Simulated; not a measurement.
# Ge2P: further runs on a relaxed guess

Method: DFT PBE, scalar-relativistic, plane waves, PAW.

**1. The system as given**

The structure is trigonal, space group R-3m (No. 166). The conventional cell has a = 3.571 Å, b = 3.571 Å, c = 15.470 Å, α = 90.00°, β = 90.00°, γ = 120.00°. Ge (site symmetry 3m) has 3 P at 2.57 Å and 3 Ge at 2.94 Å as nearest neighbours. P (site symmetry -3m) is surrounded by 6 Ge at 2.57 Å.

As a file:

```cif
data_structure
_symmetry_space_group_name_H-M 'R-3m:H'
_symmetry_Int_Tables_number 166
_cell_length_a 3.5706
_cell_length_b 3.5706
_cell_length_c 15.4702
_cell_angle_alpha 90.000
_cell_angle_beta 90.000
_cell_angle_gamma 120.000
_cell_volume 170.81
loop_
_atom_site_label
_atom_site_type_symbol
_atom_site_symmetry_multiplicity
_atom_site_Wyckoff_symbol
_atom_site_fract_x
_atom_site_fract_y
_atom_site_fract_z
_atom_site_occupancy
Ge1 Ge 6 c 0.00000 0.00000 0.76561 1
P1 P 3 a 0.00000 0.00000 0.00000 1
```

It is the end of an earlier relaxation with the same method, from an invented guess; it needn't be the stable form of this composition. At a tolerance of 0.05 Å it has space group R-3m (No. 166); it has 18.98 Å³/atom, an uncorrected energy of +0.19 eV/atom over the elements.

**2. Static run: bands, density of states and charges**

input.yaml reads:

```yaml
crystal:
  lattice:
    - [1.7853090377, 1.0307486535, 5.1567380634]
    - [-1.7853090377, 1.0307486535, 5.1567380634]
    - [0.0, -2.061497307, 5.1567380634]
  atoms:
    - { symbol: Ge, position: [0.76561297, 0.76561297, 0.76561297] }
    - { symbol: Ge, position: [0.23438703, 0.23438703, 0.23438703] }
    - { symbol: P, position: [0.0, 0.0, 0.0] }
basis:
  ecutwfc: 420
kpoints:
  mp_grid: { grid: [18, 18, 18] }
  band_path:
    path:
      - [[0.0, 0.0, 0.0], [0.5, 0.5, 0.5], [0.80669763, 0.19330237, 0.5]]
      - [[0.5, -0.19330237, 0.19330237], [0.5, 0.0, 0.0], [0.0, 0.0, 0.0], [0.34665118, -0.34665118, 0.0]]
      - [[0.65334882, 0.0, 0.34665118], [0.5, 0.0, 0.5], [0.0, 0.0, 0.0]]
    npoints: 14
hamiltonian:
  xc: pbe
scf:
  occupations: { method: gaussian, width: 0.1 }
  n_extra_bands: 7
output:
  forces: true
  stress: true
  eigenvalues: true
  populations: true
  dos: { projected: true, de: 0.02, nscf_kmesh: { grid: [22, 22, 22] } }
  bader: true
  write_density: true
  write_potential: true
  elf: true
  volumetric_format: npy
```

Started as:

```
dft run input.yaml --threads 1 --pin off --max-ram 2048MiB --backend cpu --events-out ev --progress --plain --runs-dir out
```

What time and memory should one allow on 1 thread of Arm Neoverse V1, shared host?

About 2.1 min, with a peak of 1.1 GiB.
